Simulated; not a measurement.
# LiSnH3: a trial structure relaxed, part 3 of 3

The task: take a trial cell of LiSnH3 to zero force and stress.

DFT PBE, scalar-relativistic, plane waves, PAW.

### 4 Another rough relaxation

The end of the coarse run is made exact in the group found at a tolerance of 0.06 Å and reduced to its primitive cell, now 5 atoms.

input.yaml reads:

```yaml
crystal:
  lattice:
    - [3.6869491658, 0.0, 0.0]
    - [0.0, 3.6869491658, 0.0]
    - [0.0, 0.0, 3.6869491658]
  atoms:
    - { symbol: Li, position: [0.0, 0.0, 0.0] }
    - { symbol: Sn, position: [0.5, 0.5, 0.5] }
    - { symbol: H, position: [0.5, 0.0, 0.0] }
    - { symbol: H, position: [0.0, 0.5, 0.0] }
    - { symbol: H, position: [0.0, 0.0, 0.5] }
basis:
  ecutwfc: 420
kpoints:
  mp_grid: { grid: [6, 6, 6] }
hamiltonian:
  xc: pbe
scf:
  occupations: { method: gaussian, width: 0.1 }
  lower_state_search: "off"
output:
  forces: true
  stress: true
  eigenvalues: true
relax:
  adjacent_minimum: "off"
  f_tol: 0.04
  max_steps: 70
  cell: { stress_tol: 0.4 }
```

Launch:

```sh
dft run input.yaml --threads 1 --pin off --max-ram 2048MiB --backend cpu --events-out ev --progress --plain --runs-dir out
```

Standard output, shortened:

```text
[...]
relax step   3: F+E_penalty+E_count = -6275.30151629 eV  Δ(F+E_penalty+E_count) = +6.441e-4 eV  max|allowed force component| = 7.570e-30 eV/Å  Δτ_max = 0.0000 Å  P = +0.211 GPa  Ω = 49.285 Å³  stress off target by 2.11e-1 GPa  SCF on the basis re-selected at this cell (its energy is not [...]
SCF converged after 4 iterations
Free energy (F): -6275.301516 eV
[...]
E sigma→0 (E₀):  -6275.300883 eV
[...]
    - [-1.2839532962581572e-34, -9.62964972193618e-35, 3.666388348697035]
  atoms:
    - { symbol: Li, position: [1.5779749359271125e-36, -4.48906662806851e-37, -3.5368403736297335e-37] }
    - { symbol: Sn, position: [0.5, 0.5, 0.5] }
    - { symbol: H, position: [0.5, 1.6323878647522112e-37, -5.2372443994132595e-37] }
    - { symbol: H, position: [4.5026698602747765e-36, 0.5, -1.1562747375327784e-37] }
    - { symbol: H, position: [5.046799148525504e-36, 2.720646441253596e-38, 0.5] }
```

Wall time 4.3 s (1 thread of Arm Neoverse V1, shared host); peak memory 0.3 GiB.

### 5 Final relaxation

The end of the coarse run is made exact in the group found at a tolerance of 0.06 Å and reduced to its primitive cell.

input.yaml reads:

```yaml
crystal:
  lattice:
    - [3.6663883487, 0.0, 0.0]
    - [0.0, 3.6663883487, 0.0]
    - [0.0, 0.0, 3.6663883487]
  atoms:
    - { symbol: Li, position: [0.0, 0.0, 0.0] }
    - { symbol: Sn, position: [0.5, 0.5, 0.5] }
    - { symbol: H, position: [0.5, 0.0, 0.0] }
    - { symbol: H, position: [0.0, 0.5, 0.0] }
    - { symbol: H, position: [0.0, 0.0, 0.5] }
basis:
  ecutwfc: 420
kpoints:
  mp_grid: { grid: [10, 10, 10] }
hamiltonian:
  xc: pbe
scf:
  occupations: { method: gaussian, width: 0.1 }
output:
  forces: true
  stress: true
  eigenvalues: true
  write_density: true
  write_potential: true
  elf: true
  volumetric_format: npy
relax:
  adjacent_minimum: "off"
  f_tol: 0.01
  max_steps: 80
  cell: { stress_tol: 0.05 }
```

Launch:

```sh
dft run input.yaml --threads 1 --pin off --max-ram 2048MiB --backend cpu --events-out ev --progress --plain --runs-dir out
```

Standard output:

```text
Warning: RAYON_NUM_THREADS=1 ignored (pool sized by the plan → 1); use --threads N
[... 10 set-up lines as earlier in the session ...]
Crystal: 5 atoms, lattice volume = 49.285 Å³
Basis set: ecut = 420 eV, 949 PW (Γ), exchange–correlation on 50×50×50 points (8 copies of the dense FFT grid, shifted against one another)
Bands: 15, of which v1, the nominal top of the filled ones, is band 10 counted from 1 (9 counted from 0)
Symmetry: 48 space group operations
Space group: Pm-3m (ITA 221), of the structure as read, at distance tolerance 3.7e-5 Å
k-points: 56 of 1000
[... 10 set-up lines as earlier in the session ...]
SCF iter   1: F=—  HF=-6275.287388 eV  |F-HF|=—  |Δ(HF+E_count)|=         —  Δρ=4.96e-3  dr2=1.85e-2  ethr=1.77e-3  ⟨swp⟩=5.6  Hψ=4662  notcnv=0
preconditioner: auto → none  [metal: Δε(μ)=0.046 eV  Ē_g=18.903 eV  σ=0.100 eV  W_gap=0.25  n_scr=6 (ndim 8)  ℏωp=22.4 eV  f_vac=0.000  D(μ)=0.94/eV (n_scr^D=6)  sad-step TF]
SCF iter   2: F=—  HF=-6275.282125 eV  |F-HF|=—  |Δ(HF+E_count)|=   5.26e-3  Δρ=2.50e-3  dr2=5.95e-3  ethr=9.25e-5  ⟨swp⟩=1.0  Hψ=1288  notcnv=0
SCF iter   3: F=—  HF=-6275.280377 eV  |F-HF|=—  |Δ(HF+E_count)|=   1.75e-3  Δρ=8.69e-4  dr2=2.79e-4  ethr=2.98e-5  ⟨swp⟩=2.9  Hψ=1300  notcnv=0
SCF iter   4: F=—  HF=-6275.280225 eV  |F-HF|=—  |Δ(HF+E_count)|=   1.52e-4  Δρ=1.66e-4  dr2=9.92e-6  ethr=1.40e-6  ⟨swp⟩=2.0  Hψ=1264  notcnv=0
SCF iter   5: F=—  HF=-6275.280092 eV  |F-HF|=—  |Δ(HF+E_count)|=   1.34e-4  Δρ=4.97e-5  dr2=1.09e-6  ethr=4.96e-8  ⟨swp⟩=2.0  Hψ=1347  notcnv=0
SCF iter   6: F=-6275.280091 eV  HF=-6275.280091 eV  |F-HF|=4.53e-9  |Δ(HF+E_count)|=   4.32e-7  Δρ=4.20e-6  dr2=5.25e-9  ethr=5.00e-10  ⟨swp⟩=9.6  Hψ=5850  notcnv=0
SCF 1 converged in 6 iterations: F = -6275.280091 eV  dr2 = 5.25e-9
relax step   1: F+E_penalty+E_count = -6275.28009130 eV  Δ(F+E_penalty+E_count) = +0.000e0 eV  max|allowed force component| = 3.545e-29 eV/Å  Δτ_max = 0.0000 Å  P = +0.597 GPa  Ω = 49.285 Å³  (6 SCF iters, dr2 threshold 1.00e-7 eV, accepted)
Crystal: 5 atoms, lattice volume = 50.082 Å³
[... 2 set-up lines as earlier in the session ...]
iter 1 solved again at ethr=2.51e-6 eV; its pass at ethr=3.10e-3 eV (dr2=5.02e-4 eV) is discarded
SCF iter   1: F=—  HF=-6275.280939 eV  |F-HF|=—  |Δ(HF+E_count)|=         —  Δρ=9.26e-4  dr2=5.39e-4  ethr=2.51e-6  ⟨swp⟩=1.9  Hψ=5482  notcnv=0
preconditioner: auto → none  [metal: Δε(μ)=0.042 eV  Ē_g=18.968 eV  σ=0.100 eV  W_gap=0.22  n_scr=6 (ndim 8)  ℏωp=22.3 eV  f_vac=0.000  D(μ)=1.07/eV (n_scr^D=6)]
SCF iter   2: F=—  HF=-6275.280760 eV  |F-HF|=—  |Δ(HF+E_count)|=   1.79e-4  Δρ=1.61e-4  dr2=9.42e-6  ethr=2.51e-6  ⟨swp⟩=2.2  Hψ=1111  notcnv=0
SCF iter   3: F=—  HF=-6275.280606 eV  |F-HF|=—  |Δ(HF+E_count)|=   1.54e-4  Δρ=7.33e-5  dr2=1.42e-6  ethr=2.50e-9  ⟨swp⟩=11.0  Hψ=7326  notcnv=0
SCF iter   4: F=-6275.280607 eV  HF=-6275.280607 eV  |F-HF|=3.84e-9  |Δ(HF+E_count)|=   6.21e-8  Δρ=1.96e-5  dr2=1.08e-7  ethr=2.50e-9  ⟨swp⟩=8.9  Hψ=5513  notcnv=0
SCF 2 converged in 4 iterations: F = -6275.280607 eV  dr2 = 1.08e-7
relax step   2: F+E_penalty+E_count = -6275.28060653 eV  Δ(F+E_penalty+E_count) = -5.152e-4 eV  max|allowed force component| = 8.761e-29 eV/Å  Δτ_max = 0.0000 Å  P = -0.104 GPa  Ω = 50.082 Å³  energy of the carried Pulay correction = -6.933e-4 eV  (4 SCF iters, dr2 threshold 5.00e-7 eV, accepted)
Crystal: 5 atoms, lattice volume = 49.962 Å³
iter 1 solved again at ethr=5.95e-8 eV; its pass at ethr=3.10e-3 eV (dr2=1.19e-5 eV) is discarded
SCF iter   1: F=—  HF=-6275.280901 eV  |F-HF|=—  |Δ(HF+E_count)|=         —  Δρ=1.39e-4  dr2=1.33e-5  ethr=5.95e-8  ⟨swp⟩=2.0  Hψ=5221  notcnv=0
preconditioner: auto → none  [metal: Δε(μ)=0.043 eV  Ē_g=18.959 eV  σ=0.100 eV  W_gap=0.23  n_scr=6 (ndim 8)  ℏωp=22.3 eV  f_vac=0.000  D(μ)=1.05/eV (n_scr^D=6)]
SCF iter   2: F=—  HF=-6275.280750 eV  |F-HF|=—  |Δ(HF+E_count)|=   1.51e-4  Δρ=2.03e-5  dr2=2.46e-7  ethr=5.95e-8  ⟨swp⟩=2.0  Hψ=1404  notcnv=0
SCF iter   3: F=-6275.280750 eV  HF=-6275.280750 eV  |F-HF|=4.31e-9  |Δ(HF+E_count)|=   1.02e-7  Δρ=6.99e-6  dr2=1.38e-8  ethr=1.36e-10  ⟨swp⟩=8.6  Hψ=5407  notcnv=0
SCF 3 converged in 3 iterations: F = -6275.280750 eV  dr2 = 1.38e-8
relax step   3: F+E_penalty+E_count = -6275.28075021 eV  Δ(F+E_penalty+E_count) = -1.437e-4 eV  max|allowed force component| = 1.012e-29 eV/Å  Δτ_max = 0.0000 Å  P = -0.002 GPa  Ω = 49.962 Å³  energy of the carried Pulay correction = -5.894e-4 eV  (3 SCF iters, dr2 threshold 2.73e-8 eV, accepted)
[... 1 set-up line as earlier in the session ...]
iter 1 solved again at ethr=3.98e-8 eV; its pass at ethr=3.10e-3 eV (dr2=7.96e-6 eV) is discarded
SCF iter   1: F=—  HF=-6275.281525 eV  |F-HF|=—  |Δ(HF+E_count)|=         —  Δρ=4.16e-5  dr2=1.71e-7  ethr=3.98e-8  ⟨swp⟩=2.7  Hψ=6653  notcnv=0
preconditioner: auto → none  [metal: Δε(μ)=0.043 eV  Ē_g=18.962 eV  σ=0.100 eV  W_gap=0.23  n_scr=6 (ndim 8)  ℏωp=22.3 eV  f_vac=0.000  D(μ)=1.05/eV (n_scr^D=6)]
SCF iter   2: F=—  HF=-6275.281380 eV  |F-HF|=—  |Δ(HF+E_count)|=   1.45e-4  Δρ=1.94e-5  dr2=5.57e-8  ethr=8.55e-10  ⟨swp⟩=2.0  Hψ=1407  notcnv=0
SCF iter   3: F=—  HF=-6275.281380 eV  |F-HF|=—  |Δ(HF+E_count)|=   1.06e-7  Δρ=1.13e-5  dr2=8.86e-9  ethr=2.79e-10  ⟨swp⟩=2.1  Hψ=1025  notcnv=0
SCF iter   4: F=—  HF=-6275.281380 eV  |F-HF|=—  |Δ(HF+E_count)|=   5.93e-8  Δρ=1.19e-6  dr2=6.29e-10  ethr=4.43e-11  ⟨swp⟩=2.0  Hψ=1406  notcnv=0
SCF iter   5: F=—  HF=-6275.281380 eV  |F-HF|=—  |Δ(HF+E_count)|=  9.46e-11  Δρ=5.40e-7  dr2=1.38e-10  ethr=3.14e-12  ⟨swp⟩=2.0  Hψ=896  notcnv=0
SCF iter   6: F=-6275.281380 eV  HF=-6275.281380 eV  |F-HF|=7.28e-12  |Δ(HF+E_count)|=  1.27e-11  Δρ=1.29e-7  dr2=4.98e-12  ethr=1.00e-12  ⟨swp⟩=6.0  Hψ=3209  notcnv=0
SCF 4 converged in 6 iterations: F = -6275.281380 eV  dr2 = 4.98e-12
relax step   4: F+E_penalty+E_count = -6275.28137994 eV  Δ(F+E_penalty+E_count) = -6.297e-4 eV  max|allowed force component| = 7.601e-30 eV/Å  Δτ_max = 0.0000 Å  P = +0.009 GPa  Ω = 49.962 Å³  stress off target by 9.41e-3 GPa  SCF on the basis re-selected at this cell (its energy is not comparable with the rows above)  (6 SCF iters)
basis re-selected at this cell: Δ(F+E_penalty+E_count) = -6.297e-4 eV, ΔP = +0.011 GPa vs the last step (what re-selecting the basis moved, of the pressure what is left beyond the Pulay correction that the steps carried, after the strain that the cell walked since its last selection, with what the two solves' SCF thresholds leave and, on support functions, any second-order correction that the steps lacked; it is no measure of the basis error at this ecutwfc). This SCF's stress stands 9.41e-3 GPa from its target on what of the cell is left free (relax.cell.stress_tol is 5.00e-2 GPa) and its largest allowed force component is 7.60e-30 eV/Å (relax.f_tol is 1.00e-2 eV/Å): within both
SCF converged after 6 iterations
Free energy (F): -6275.281380 eV
Harris-Foulkes:  -6275.281380 eV  (|F-HF|=7.28e-12)
Internal energy: -6275.276116 eV  (E = F + TS)
E sigma→0 (E₀):  -6275.278748 eV
Entropy (-TS):   -0.005264 eV (-1.053 meV/atom)
Fermi energy:    6.410008 eV
--- Per-component energies (eV) ---
  E_band       = -208.606727
  E_kinetic    = 247.056858
  E_local      = -1101.265075  (includes V_loc(G=0)·N_el)
  E_nonlocal   = -62.148695
  E_hartree    = 608.286837
  E_xc         = -421.085664
  E_vxc        = -145.406842  (∫ρ·V_xc dr)
  E_paw        = -4154.915052  (= ΣΔE_a)
  E_vpaw       = -363.413094  (= ΣTr[D̂ρ^β])
  E_aug_tail   = -0.003549  (compensation charges beyond the density's cutoff)
  E_ewald      = -1391.201777
  E_smearing   = -0.005264  (= −TS)
  E_closure    = -0.000000  (closes the sum)
  Σ components = -6275.281380   (vs F -6275.281380, Δ=0.00e0)
--- Forces (eV/Å), atoms counted from 1 ---
  atom   1  Li     0.00000000     0.00000000     0.00000000
  atom   2  Sn    -0.00000000    -0.00000000    -0.00000000
  atom   3  H      0.00000000     0.00000000    -0.00000000
  atom   4  H      0.00000000    -0.00000000     0.00000000
  atom   5  H     -0.00000000     0.00000000     0.00000000
  max |Σ_I F_I| component: 9.33e-30 eV/Å
--- Stress (GPa, compression-positive) ---
        0.009405      -0.000000       0.000000
       -0.000000       0.009405       0.000000
        0.000000       0.000000       0.009405
  P = ⅓ Tr σ = 0.0094 GPa (0.094 kbar)
--- Band table (eV; the first three rows and the last of 56) ---
  k-point 0: bands = ["-38.3461", "-15.1471", "-15.1471", "-15.0749", "-15.0749", "-15.0749", "-3.6506", "5.7441", "5.7441", "7.3169", "7.9838", "7.9838", "7.9838", "17.2692", "17.2692"]
  k-point 1: bands = ["-38.3460", "-15.1467", "-15.1415", "-15.0766", "-15.0766", "-15.0747", "-3.5506", "4.8785", "5.7818", "6.9007", "8.0945", "8.0945", "9.3493", "16.4009", "16.7572"]
  k-point 2: bands = ["-38.3457", "-15.1455", "-15.1267", "-15.0812", "-15.0812", "-15.0744", "-3.2540", "3.3560", "5.8858", "6.7997", "8.4193", "8.4193", "11.1177", "15.5088", "15.5088"]
  k-point 55: bands = ["-38.3423", "-15.1167", "-15.1167", "-15.1167", "-15.0520", "-15.0520", "2.0034", "3.4531", "3.4531", "3.4531", "5.4919", "5.4919", "5.4919", "11.7015", "22.4120"]
--- Relaxed structure (3 steps of the walk, 3 accepted, 1 SCFs on fresh bases) ---
  F+E_penalty+E_count = -6275.28137994 eV   max|allowed force component| = 7.601e-30 eV/Å   (the final SCF, on the basis selected at the relaxed cell)
  cell:  # Å, volume = 49.9619 Å³
    - [3.6830949282118475, 3.209883240645393e-34, 5.135813185032629e-34]
    - [3.209883240645393e-34, 3.6830949282118475, -6.419766481290786e-35]
    - [7.0617431294198645e-34, -6.419766481290786e-35, 3.6830949282118475]
  atoms:
    - { symbol: Li, position: [4.049137346061833e-36, -2.5991084336970487e-37, -1.231156625245083e-37] }
    - { symbol: Sn, position: [0.5, 0.5, 0.5] }
    - { symbol: H, position: [0.5, -2.0519277308248183e-38, -2.59910843167459e-37] }
    - { symbol: H, position: [3.501956623612462e-36, 0.5, -2.599108431674577e-37] }
    - { symbol: H, position: [2.9547759011760367e-36, -3.96706023821552e-37, 0.5] }
```

It took 14 s on 1 thread of Arm Neoverse V1, shared host; peak memory 0.34 GiB.

Relaxation path:

```
step  E - E(step 1) (eV/cell)  largest force component (eV/Å)  pressure (GPa)  volume (Å³)
   1                   0.0000                          0.0000            0.60        49.29
   2                  -0.0005                          0.0000           -0.10        50.08
   3                  -0.0007                          0.0000            0.00        49.96
   4                  -0.0013                          0.0000            0.01        49.96
```

Step 1 is the start. Step 4 repeats the geometry before it on a plane-wave basis chosen anew for that cell, so its energy need not be comparable with the rows above.

|  | before | after | change |
| --- | --- | --- | --- |
| a (Å) | 3.666 | 3.683 | +0.5 % |
| b (Å) | 3.666 | 3.683 | +0.5 % |
| c (Å) | 3.666 | 3.683 | +0.5 % |
| volume (Å³/atom) | 9.86 | 9.99 | +1.4 % |
| shortest distance (Å) | 1.833 | 1.842 | +0.5 % |
| space group (0.01 Å) | Pm-3m | Pm-3m | same |

Forces and stress were held to the start's 48 operations: a distortion of lower symmetry was not tested.

Density in a lattice plane of the grid's cell (edges 3.68 and 3.68 Å, at 1.000 of the third edge), which holds Li and H.

Values in e/Å³, 12 rows by 12 columns:
```
4.49 2.03 0.19 0.13 0.26 0.57 0.86 0.57 0.26 0.13 0.19 2.03
0.38 0.19 0.09 0.10 0.16 0.26 0.32 0.26 0.16 0.10 0.09 0.19
0.15 0.13 0.10 0.09 0.11 0.13 0.15 0.13 0.11 0.09 0.10 0.13
0.33 0.26 0.16 0.11 0.09 0.09 0.09 0.09 0.09 0.11 0.16 0.26
0.87 0.57 0.26 0.13 0.09 0.08 0.08 0.08 0.09 0.13 0.26 0.57
1.62 0.86 0.32 0.15 0.09 0.08 0.07 0.08 0.09 0.15 0.32 0.86
0.87 0.57 0.26 0.13 0.09 0.08 0.08 0.08 0.09 0.13 0.26 0.57
0.33 0.26 0.16 0.11 0.09 0.09 0.09 0.09 0.09 0.11 0.16 0.26
0.15 0.13 0.10 0.09 0.11 0.13 0.15 0.13 0.11 0.09 0.10 0.13
0.38 0.19 0.09 0.10 0.16 0.26 0.32 0.26 0.16 0.10 0.09 0.19
4.49 2.03 0.19 0.13 0.26 0.57 0.86 0.57 0.26 0.13 0.19 2.03
9.45 4.49 0.38 0.15 0.33 0.87 1.62 0.87 0.33 0.15 0.38 4.49
```
Columns run along the first of these edges and rows up along the second, over one cell in 12 and 12 even steps from the bottom left corner. Atoms in the plane (fractional): Li at (0.00, 1.00), H at (0.50, 1.00), H at (0.00, 0.50).

ELF in the same plane.

Ten even steps from ' ' (0.01) to '@' (1.00):
```
@@@@%%==    ::**@@@@@@@@@@@@@@@@@@**::    ==%%@@
####==..    ::**%%@@@@@@@@@@@@@@%%**::    ..==##
::::..      ..==**%%@@@@@@@@@@%%**==..      ..::
            ..::==**##%%%%%%##**==::..          
--::::::........::--====++====--::........::::::
######++==::........::::::::::........::==++####
@@@@@@%%**==::......................::==**%%@@@@
@@@@@@@@%%**--::....          ....::--**%%@@@@@@
@@@@@@@@@@##==::..              ..::==##@@@@@@@@
@@@@@@@@@@##++::..              ..::++##@@@@@@@@
@@@@@@@@@@##==::..              ..::==##@@@@@@@@
@@@@@@@@%%**--::....          ....::--**%%@@@@@@
@@@@@@%%**==::......................::==**%%@@@@
######++==::........::::::::::........::==++####
--::::::........::--====++====--::........::::::
            ..::==**##%%%%%%##**==::..          
::::..      ..==**%%@@@@@@@@@@%%**==..      ..::
####==..    ::**%%@@@@@@@@@@@@@@%%**::    ..==##
@@@@%%==    ::**@@@@@@@@@@@@@@@@@@**::    ==%%@@
@@@@%%++..  --**@@@@@@@@@@@@@@@@@@**--  ..++%%@@
```
Columns run along the first of these edges and rows up along the second, over one cell in 24 and 20 even steps from the bottom left corner. Atoms in the plane (fractional): Li at (0.00, 1.00), H at (0.50, 1.00), H at (0.00, 0.50).

Both are smooth fields of the valence electrons: close to the nuclei they are not physical.

Outside the cores ELF peaks at 1.00 at H.

### 6 Summary of results

The summary covers parts 1 to 3. Changes of volume or cell count from the first structure of part 1.

| quantity | value |
| --- | --- |
| symmetry at the end (tolerance 0.05 Å) | space group Pm-3m (No. 221) |
| conventional cell | a = 3.683 Å, b = 3.683 Å, c = 3.683 Å, α = 90.00°, β = 90.00°, γ = 90.00° |
| volume | 9.99 Å³/atom |
| energy over the elements (uncorrected; H, N, O, F and Cl as molecules), grey Sn | +0.25 eV/atom |
| gap on the mesh | none (metal) |

What this shows: The symmetry goes from space group P4/nmm (No. 129) to space group Pm-3m (No. 221), and the volume per atom shrinks by 37.2 % from the first guess. The formation energy is positive, so the separate elements lie lower. No finished test with a distortion of lower symmetry is shown, so the end may be a saddle point.
